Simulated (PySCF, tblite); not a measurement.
# C6H12O2: Lewis adducts, NMR shifts, part 4 of 4

tblite 0.8.0 and PySCF 2.14.0. Atoms count from 0. The steps go on from the part before.

### 22 NMR shifts (C7H15O2−): GIAO PBE0/pcSseg-1

The job: settings as JSON, then the geometry in Å.

```
{"job": {"kind": "nmr", "xc": "PBE0", "basis": "pcSseg-1", "pop": false}, "charge": -1, "multiplicity": 1}
C     -1.846633    -0.287367    -0.556000
C     -0.487575     0.007801     0.090383
C     -0.667471     1.081014     1.170141
C      0.041018    -1.272551     0.742767
C      0.469381     0.527375    -0.998247
C      1.989917     0.649672    -0.637398
O      2.265473     0.996793     0.596785
O      2.551353    -0.706423    -0.930099
H     -2.586857    -0.602362     0.201738
H     -2.245995     0.606302    -1.065908
H     -1.764466    -1.092860    -1.305696
H     -1.303989     0.710683     1.994788
H      0.330461     1.359199     1.545890
H     -1.148719     1.981325     0.748151
H      0.254652    -2.045956    -0.011521
H      0.978882    -1.050247     1.270657
H     -0.699407    -1.670921     1.461218
H      0.385924    -0.116073    -1.892748
H      0.107910     1.528693    -1.299157
H      3.074942    -0.818033    -0.127334
C      2.647928     1.575330    -1.693945
H      3.733845     1.575835    -1.512443
H      2.459559     1.244392    -2.730955
H      2.272980     2.604464    -1.567386
```

Method: GIAO PBE0/pcSseg-1 NMR shielding, non-relativistic, gas phase.

What it wrote:

```text
coarse grid: 19080 points
cycle   1  E = -425.3374782023  dE =  8.079e-01  |g| = 1.159e+00  |ddm| = 4.083e+00
cycle   2  E = -423.4794835529  dE =  1.858e+00  |g| = 2.685e+00  |ddm| = 1.176e+01
cycle   3  E = -425.5079757340  dE = -2.028e+00  |g| = 7.251e-01  |ddm| = 1.159e+01
cycle   4  E = -425.6196990592  dE = -1.117e-01  |g| = 1.439e-01  |ddm| = 7.903e-01
cycle   5  E = -425.6231534682  dE = -3.454e-03  |g| = 9.253e-02  |ddm| = 3.133e-01
cycle   6  E = -425.6247282642  dE = -1.575e-03  |g| = 2.058e-02  |ddm| = 9.336e-02
cycle   7  E = -425.6248141753  dE = -8.591e-05  |g| = 4.617e-03  |ddm| = 2.207e-02
cycle   8  E = -425.6248187376  dE = -4.562e-06  |g| = 1.465e-03  |ddm| = 5.848e-03
final grid: 181456 points
cycle   9  E = -425.7037308115  dE = -7.315e-05  |g| = 1.417e-02  |ddm| = 4.871e-02
cycle  10  E = -425.7036843700  dE =  4.644e-05  |g| = 2.097e-02  |ddm| = 3.271e-02
cycle  11  E = -425.7037730497  dE = -8.868e-05  |g| = 1.998e-03  |ddm| = 2.096e-02
cycle  12  E = -425.7037737995  dE = -7.498e-07  |g| = 4.492e-04  |ddm| = 2.695e-03
cycle  13  E = -425.7037738272  dE = -2.779e-08  |g| = 2.433e-04  |ddm| = 6.801e-04
cycle  14  E = -425.7037738382  dE = -1.096e-08  |g| = 3.418e-05  |ddm| = 2.284e-04
cycle  15  E = -425.7037738384  dE = -2.232e-10  |g| = 9.947e-06  |ddm| = 4.444e-05
converged SCF energy = -425.7037738384

GIAO shielding tensors (ppm)
atom      isotropic    diamagn.    paramagn.     s11        s22        s33       span
  0 C      145.727     248.718    -102.991    124.238    129.028    183.915     59.678
  1 C      152.279     241.400     -89.121    148.869    151.475    156.494      7.625
  2 C      153.693     248.326     -94.632    128.914    150.462    181.704     52.790
  3 C      155.148     248.072     -92.924    140.496    148.611    176.338     35.843
  4 C      130.019     248.060    -118.040    115.271    121.206    153.581     38.310
  5 C       81.876     231.740    -149.864     54.209     80.087    111.332     57.123
  6 O      182.136     404.765    -222.628    103.805    137.924    304.680    200.876
  7 O      149.610     395.146    -245.535    -22.179    192.187    278.823    301.002
  8 H       30.948      31.967      -1.020     27.865     28.278     36.699      8.834
  9 H       30.727      32.061      -1.333     27.355     28.492     36.335      8.980
 10 H       30.614      31.960      -1.346     27.297     28.256     36.290      8.993
 11 H       31.337      32.255      -0.918     27.776     29.112     37.123      9.347
 12 H       26.314      30.617      -4.303     18.799     27.855     32.287     13.488
 13 H       31.361      32.485      -1.125     28.032     28.856     37.194      9.162
 14 H       30.240      32.098      -1.858     26.125     28.979     35.615      9.490
 15 H       28.109      31.752      -3.643     22.569     28.849     32.908     10.339
 16 H       31.333      32.455      -1.121     27.858     29.159     36.983      9.125
 17 H       29.861      33.758      -3.897     26.185     31.002     32.397      6.212
 18 H       30.519      34.506      -3.988     26.268     30.640     34.649      8.381
 19 H       32.372      35.079      -2.707     28.968     30.727     37.419      8.451
 20 C      144.109     249.769    -105.660    119.065    132.353    180.908     61.843
 21 H       30.555      29.994       0.561     28.096     29.017     34.551      6.454
 22 H       29.910      30.458      -0.549     26.605     28.170     34.953      8.348
 23 H       30.599      30.667      -0.068     27.313     29.741     34.741      7.428
```

It took 42 s on 1 thread of Arm Neoverse V1, shared host; peak memory 1.3 GiB.

No reference compound was run at this level, so shieldings alone are listed. Atoms listed in one row are averaged.

```
                           atoms                         environment  σ (ppm)
                              C5           carbon bonded to 2 C, 2 O     81.9
                              C4           carbon bonded to 2 C, 2 H    130.0
                             C20             carbon bonded to C, 3 H    144.1
                      C0, C2, C3             carbon bonded to C, 3 H    151.5
                              C1                carbon bonded to 4 C    152.3
                             H17  hydrogen on a carbon bonded to 2 C    29.86
H8, H9, H10, H11, H12 and 4 more    hydrogen on a carbon bonded to C    30.11
                   H21, H22, H23    hydrogen on a carbon bonded to C    30.35
                             H18  hydrogen on a carbon bonded to 2 C    30.52
                             H19   hydrogen on an oxygen bonded to C    32.37
                              O7               oxygen bonded to C, H    149.6
                              O6                  oxygen bonded to C    182.1
```

### 23 Spectra of the species

The job: settings as JSON, then the geometry in Å.

```
{"job": {"kind": "la", "atoms": [5], "partners": ["H-", "CH3-"], "geom": {"xc": "PBE0", "basis": "ma-def2-SVP", "d3": "d3bj", "grid": 1}, "level": {"xc": "wB97X", "basis": "ma-def2-SVP", "d3": "d3bj", "solvents": ["dichloromethane"]}, "spectra": true}, "charge": 0, "multiplicity": 1}
C     -1.854475    -0.272797    -0.625547
C     -0.517259    -0.037205     0.081595
C     -0.689838     1.052689     1.141925
C     -0.052880    -1.337925     0.742214
C      0.504220     0.404349    -0.995275
C      1.912457     0.525014    -0.483530
O      2.313756     1.375748     0.271219
O      2.717735    -0.444048    -0.949298
H     -2.631721    -0.553768     0.102175
H     -2.196307     0.635834    -1.145943
H     -1.780451    -1.082488    -1.368702
H     -1.424205     0.733587     1.898057
H      0.257285     1.278867     1.651319
H     -1.055587     1.988629     0.690820
H      0.106331    -2.133994    -0.002059
H      0.889485    -1.198375     1.294866
H     -0.805762    -1.693632     1.462411
H      0.488650    -0.309536    -1.830856
H      0.212132     1.393508    -1.380854
H      3.594365    -0.293592    -0.563695
```

What it wrote:

```text
nmr CC(C)(C)CC(=O)O +0: GIAO PBE0/pcSseg-1 NMR shielding, non-relativistic, gas phase
nmr CC(C)(C)C[C@H]([O-])O -1: GIAO PBE0/pcSseg-1 NMR shielding, non-relativistic, gas phase
nmr CC(C)(C)C[C@@](C)([O-])O -1: GIAO PBE0/pcSseg-1 NMR shielding, non-relativistic, gas phase
```

Run time: 96 s. Hardware: 1 thread of Arm Neoverse V1, shared host; peak memory 1.3 GiB.

This step only lists the spectra that were run on the species above.

### 24 Results

This closing draws on all 4 parts.

```
                                                                 quantity                                                                                      value
                                strongest single infrared mode (GFN2-xTB)                                                                      1788 cm⁻¹, 432 km/mol
                                             zero-point energy (GFN2-xTB)                                                                             108.0 kcal/mol
                                                              point group                                                                                         C1
                                     rotational constants (main isotopes)                                                                       3.25, 1.39, 1.26 GHz
                    binding enthalpy (−ΔH), H- (wB97X-D3(BJ)/ma-def2-SVP)                                                                               145.9 kJ/mol
                  binding enthalpy (−ΔH), CH3- (wB97X-D3(BJ)/ma-def2-SVP)                                                                               211.7 kJ/mol
shieldings of C, H, O (PBE0/pcSseg-1, a mean where the table joins atoms)  C5 7.6, C4 137.1, C1 152.4, C0 153.6, H19 25.7, H17 29.3, H8 30.2, O6 -105.8 ppm and more
```

**Reading.** No mode is imaginary among the 54: a minimum at this level. The strongest single mode, at 1788 cm⁻¹, moves mainly C5 and O6. Unscaled tight-binding wavenumbers are off by several per cent, some by more. Its intensities can rank the bands wrongly. Over 4 steps the energy fell by 0.056 eV; of the close pairs, C0–H9 changed most, 1.088 to 1.101 Å (PBE0/ma-def2-SVP). No frequency check was run at this level, so the end point may be a saddle. At wB97X-D3(BJ)/ma-def2-SVP the binding enthalpy (−ΔH) runs from 145.9 kJ/mol (H-) to 211.7 kJ/mol (CH3-). At PBE0/pcSseg-1: Shielding is most anisotropic at O6 (span 618 ppm, paramagnetic term -509 ppm).
